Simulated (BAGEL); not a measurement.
# UHF/6-31G(d) (density fitting with qzvpp-jkfit, spherical functions) run of GeH3O3 (SMILES [OH][Ge]([OH])[OH])

What is the vertical doublet–quartet gap of GeH3O3 at UHF/6-31G* (density fitting with qzvpp-jkfit, spherical functions)? 

Program for the calculation: BAGEL 1.2.2.

1 further run of the same task is left out (set aside as unsound or not needed). Runs told in other sessions of the task aren't counted.

## Step 1: Starting point

The species is GeH3O3 (7 atoms), meant as a doublet with charge 0. As SMILES, `[OH][Ge]([OH])[OH]`. The shape is that of a PBE0-D4/def2-TZVP optimisation. This is one conformer, not always the lowest.

Bond lengths: O1–Ge2 1.778 Å, Ge2–O3 1.778 Å, Ge2–O4 1.778 Å, O1–H5 0.962 Å, O3–H6 0.962 Å, O4–H7 0.962 Å. Angles: O1–Ge2–O3 106.7°, O1–Ge2–O4 106.7°, O3–Ge2–O4 106.7°, Ge2–O1–H5 112.6°, Ge2–O3–H6 112.6°, Ge2–O4–H7 112.6°.

## Step 2: The energy at UHF/6-31G(d) (density fitting with qzvpp-jkfit, spherical functions)

Input file input.json:

```json
{ "bagel" : [

{
  "title" : "molecule",
  "basis" : "6-31gs.json",
  "df_basis" : "qzvpp-jkfit",
  "angstrom" : true,
  "geometry" : [
    { "atom" : "O", "xyz" : [   -1.386500,    0.798200,   -0.370800 ] },
    { "atom" : "Ge", "xyz" : [    0.328700,    0.369000,   -0.186000 ] },
    { "atom" : "O", "xyz" : [    0.588300,    0.035800,    1.540700 ] },
    { "atom" : "O", "xyz" : [    0.565000,   -1.170000,   -1.043900 ] },
    { "atom" : "H", "xyz" : [   -1.665900,    1.479800,    0.247600 ] },
    { "atom" : "H", "xyz" : [    1.412900,   -0.430200,    1.707700 ] },
    { "atom" : "H", "xyz" : [    0.218600,   -1.150500,   -1.940900 ] }
  ]
},
{
  "title" : "uhf",
  "nopen" : 1
},
{
  "title" : "print",
  "file" : "orbitals.molden",
  "orbitals" : true
}

]}
```

The basis set 6-31G* is read from a file made from the Basis Set Exchange's data (not shown).

The run is started by

```bash
$ BAGEL_NUM_THREADS=1 BAGEL input.json > input.out
```

The log of the run:

```text
* using 1 threads per process

  ===============================================================
  ===============================================================

  *** Geometry ***

  { "atom" : "O", "xyz" : [     -2.620105,      1.508379,     -0.700710 ] },
  { "atom" : "Ge", "xyz" : [      0.621153,      0.697309,     -0.351489 ] },
  { "atom" : "O", "xyz" : [      1.111726,      0.067652,      2.911501 ] },
  { "atom" : "O", "xyz" : [      1.067695,     -2.210980,     -1.972685 ] },
  { "atom" : "H", "xyz" : [     -3.148095,      2.796417,      0.467896 ] },
  { "atom" : "H", "xyz" : [      2.669994,     -0.812960,      3.227085 ] },
  { "atom" : "H", "xyz" : [      0.413094,     -2.174130,     -3.667769 ] },

  Number of auxiliary basis functions:      551

  Since a DF basis is specified, we compute 2- and 3-index integrals:
    o Being stored without compression. Storage requirement is 0.028 GB

  Number of basis functions:       80
  Number of electrons      :       59

    * METHOD: MOLECULE                             0.36

  *** Open-shell HF ***

  === Nuclear Repulsion ===
   307.4178149439

      * DIIS with orbital gradients will be used.

  === UHF iteration (6-31gs.json) ===
      0      -2301.00442158          0.05695359           0.24
      1      -2301.23586242          0.04029236           0.24
      2      -2301.34078576          0.02769829           0.23
      3      -2301.42701505          0.00126509           0.24
      4      -2301.42777765          0.00060711           0.24
      5      -2301.42797550          0.00015175           0.24
      6      -2301.42800356          0.00004530           0.24
      7      -2301.42800750          0.00001480           0.23
      8      -2301.42800851          0.00000715           0.23
      9      -2301.42800881          0.00000393           0.23
     10      -2301.42800889          0.00000187           0.23
     11      -2301.42800891          0.00000056           0.23
     12      -2301.42800891          0.00000021           0.23
     13      -2301.42800891          0.00000011           0.23
     14      -2301.42800891          0.00000005           0.23
     15      -2301.42800891          0.00000003           0.23
     16      -2301.42800891          0.00000002           0.23
     17      -2301.42800891          0.00000001           0.24
     18      -2301.42800891          0.00000001           0.24
    * SCF iteration converged.

    * S^2 (UHF) is 0.7595

    * Permanent dipole moment:
           (   -0.565458,    -0.669041,     0.317104) a.u.

    * METHOD: UHF                                  4.73

    * METHOD: PRINT                                0.01

  ===============================================================
```

It took 5.4 s on 1 thread of Arm Neoverse V1, shared host; peak memory 0.13 GiB.

## Step 3: The quartet, same level

Input file calc.json:

```json
{ "bagel" : [

{
  "title" : "molecule",
  "basis" : "6-31gs.json",
  "df_basis" : "qzvpp-jkfit",
  "angstrom" : true,
  "geometry" : [
    { "atom" : "O", "xyz" : [      -1.386500,       0.798200,      -0.370800 ] },
    { "atom" : "Ge", "xyz" : [       0.328700,       0.369000,      -0.186000 ] },
    { "atom" : "O", "xyz" : [       0.588300,       0.035800,       1.540700 ] },
    { "atom" : "O", "xyz" : [       0.565000,      -1.170000,      -1.043900 ] },
    { "atom" : "H", "xyz" : [      -1.665900,       1.479800,       0.247600 ] },
    { "atom" : "H", "xyz" : [       1.412900,      -0.430200,       1.707700 ] },
    { "atom" : "H", "xyz" : [       0.218600,      -1.150500,      -1.940900 ] }
  ]
},

{ "title" : "uhf", "nopen" : 3 },

{ "title" : "print", "file" : "orbitals.molden", "orbitals" : true }

]}
```

The basis set 6-31G* is read from a file made from the Basis Set Exchange's data (not shown).

The run is started by

```bash
$ BAGEL_NUM_THREADS=1 BAGEL calc.json > calc.out
```

The log of the run:

```text
* using 1 threads per process

  ===============================================================
  ===============================================================

  *** Geometry ***

  { "atom" : "O", "xyz" : [     -2.620105,      1.508379,     -0.700710 ] },
  { "atom" : "Ge", "xyz" : [      0.621153,      0.697309,     -0.351489 ] },
  { "atom" : "O", "xyz" : [      1.111726,      0.067652,      2.911501 ] },
  { "atom" : "O", "xyz" : [      1.067695,     -2.210980,     -1.972685 ] },
  { "atom" : "H", "xyz" : [     -3.148095,      2.796417,      0.467896 ] },
  { "atom" : "H", "xyz" : [      2.669994,     -0.812960,      3.227085 ] },
  { "atom" : "H", "xyz" : [      0.413094,     -2.174130,     -3.667769 ] },

  Number of auxiliary basis functions:      551

  Since a DF basis is specified, we compute 2- and 3-index integrals:
    o Being stored without compression. Storage requirement is 0.028 GB

  Number of basis functions:       80
  Number of electrons      :       59

    * METHOD: MOLECULE                             0.36

  *** Open-shell HF ***

  === Nuclear Repulsion ===
   307.4178149439

      * DIIS with orbital gradients will be used.

  === UHF iteration (6-31gs.json) ===
      0      -2300.75603397          0.04523381           0.24
      1      -2300.93654972          0.03230176           0.23
      2      -2301.02042140          0.02524343           0.23
      3      -2301.10748219          0.00375377           0.23
      4      -2301.12720405          0.00315138           0.23
      5      -2301.14413335          0.00209741           0.23
      6      -2301.15093199          0.00159838           0.23
      7      -2301.15608580          0.00093155           0.23
      8      -2301.15773388          0.00064557           0.23
      9      -2301.15857481          0.00021403           0.24
     10      -2301.15862097          0.00016894           0.23
     11      -2301.15865805          0.00010545           0.23
     12      -2301.15868640          0.00008070           0.23
     13      -2301.15870534          0.00006448           0.23
     14      -2301.15871756          0.00004935           0.23
     15      -2301.15872347          0.00003681           0.23
     16      -2301.15872711          0.00002629           0.23
     17      -2301.15872906          0.00001860           0.23
     18      -2301.15873029          0.00001267           0.23
     19      -2301.15873091          0.00000777           0.23
     20      -2301.15873119          0.00000474           0.24
     21      -2301.15873123          0.00000355           0.23
     22      -2301.15873125          0.00000276           0.23
     23      -2301.15873125          0.00000222           0.23
     24      -2301.15873126          0.00000192           0.24
     25      -2301.15873127          0.00000167           0.23
     26      -2301.15873127          0.00000139           0.23
     27      -2301.15873128          0.00000111           0.23
     28      -2301.15873128          0.00000084           0.24
     29      -2301.15873128          0.00000062           0.24
     30      -2301.15873128          0.00000047           0.23
     31      -2301.15873128          0.00000035           0.24
     32      -2301.15873128          0.00000025           0.24
     33      -2301.15873129          0.00000018           0.23
     34      -2301.15873129          0.00000015           0.23
     35      -2301.15873129          0.00000013           0.24
     36      -2301.15873129          0.00000011           0.24
     37      -2301.15873129          0.00000010           0.23
     38      -2301.15873129          0.00000008           0.24
     39      -2301.15873129          0.00000006           0.23
     40      -2301.15873129          0.00000005           0.23
     41      -2301.15873129          0.00000003           0.23
     42      -2301.15873129          0.00000002           0.24
     43      -2301.15873129          0.00000002           0.23
     44      -2301.15873129          0.00000001           0.23
     45      -2301.15873129          0.00000001           0.24
    * SCF iteration converged.

    * S^2 (UHF) is 3.7629

    * Permanent dipole moment:
           (   -0.324861,    -0.039873,     1.008444) a.u.

    * METHOD: UHF                                 11.06

    * METHOD: PRINT                                0.01

  ===============================================================
```

Wall time 12 s (1 thread of Arm Neoverse V1, shared host); peak memory 0.13 GiB.

## Step 4: Results

At UHF/6-31G* (density fitting with qzvpp-jkfit, spherical functions):

| quantity | value |
| --- | --- |
| doublet: total energy | -2301.42801 Eh |
| doublet: dipole moment | 2.37 D |
| doublet: ⟨S²⟩ | 0.759 |
| quartet: total energy | -2301.15873 Eh |
| quartet: dipole moment | 2.69 D |
| quartet: ⟨S²⟩ | 3.763 |
| vertical energy of the quartet above the doublet | 7.327 eV |

In words: At this shape the quartet lies 7.33 eV (707 kJ/mol) above the doublet.
